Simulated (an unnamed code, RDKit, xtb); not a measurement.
**Isomers of C4H10SSi2, a sample narrowed down**

A sample of isomers of C4H10SSi2 is drawn. Aim: find which of them has the lowest free energy at 298.15 K, then its properties. The sample is small against all isomers, and the most stable one of this formula need not be in it.

Plan: many cheap relaxations first (GFN2-xTB), then density-functional screening, relaxation at B3LYP/def2-SVP, vibrations (at GFN2-xTB) and a final energy. The numbers are computed, not measured.

### Step 1. Candidates

Isomers were taken from a list of plausible structures; this is a sample, not all of them. That gives 14 candidates.

```
label                      SMILES     spin
 c069        CC#C[Si@H](C)S[SiH3]  singlet
 c132          CC#C[SiH2]S[SiH2]C  singlet
 c174          C#C[SiH2]C[SiH2]SC  singlet
 c276      CS[Si@H]([SiH3])C1=CC1  singlet
 c298          C#C[SiH2]SCC[SiH3]  singlet
 c446        C#C[Si@H]([SiH2]C)SC  singlet
 c477   CC(=S)/C([SiH3])=C\[SiH3]  singlet
 c512  C=C1[SiH2][C@H]([SiH3])CS1  singlet
 c606          C[SiH2]C#C[SiH2]SC  singlet
 c640   C#C[C@@H]([SiH3])CS[SiH3]  singlet
 c738        C#CCS[Si@H](C)[SiH3]  singlet
 c756       CS[Si@@H]1C=C[SiH2]C1  singlet
 c831        CS[Si@H](C)C#C[SiH3]  singlet
 c909       CS[Si@@H]1C=CC[SiH2]1  singlet
```

Candidates are built by distance geometry, with a force field where one applies, in up to four conformers (letters a to d).

Q: Predict the outcome of this search (final energies at CCSD(T)/def2-SVP + MP2/def2-TZVPP - MP2/def2-SVP).

| quantity | value |
| --- | --- |
| lowest structure found | CS[Si@@H]1C=C[SiH2]C1, singlet |
| next finalist | CC#C[Si@H](C)S[SiH3], singlet, 3.4 kcal/mol higher in G |
| share at equilibrium, among the finalists | 99.6 % |

The lowest structure found is `CS[Si@@H]1C=C[SiH2]C1`. The margin of 3.4 kcal/mol over the next finalist is beyond the usual error of the last level; it says nothing of structures that weren't ranked. HF/STO-3G, r2SCAN-D4/def2-SVP, B3LYP/def2-SVP, HF/def2-SVP and MP2/def2-SVP already put its bonding pattern lowest among the structures in one piece; GFN2-xTB favours the singlet CC#C[SiH2]S[SiH2]C. 9 minima inside the window were never screened. The search is not exhaustive (a finite list of starts, one conformer a finalist), so a lower isomer can't be ruled out. Only 14 drawn patterns were tried, so whole families of isomers are missing, and the result ranks this sample alone. The lowest isomer need not be the one that is made and kept in a bottle, which depends on barriers.

One program was a development build of the unnamed code.
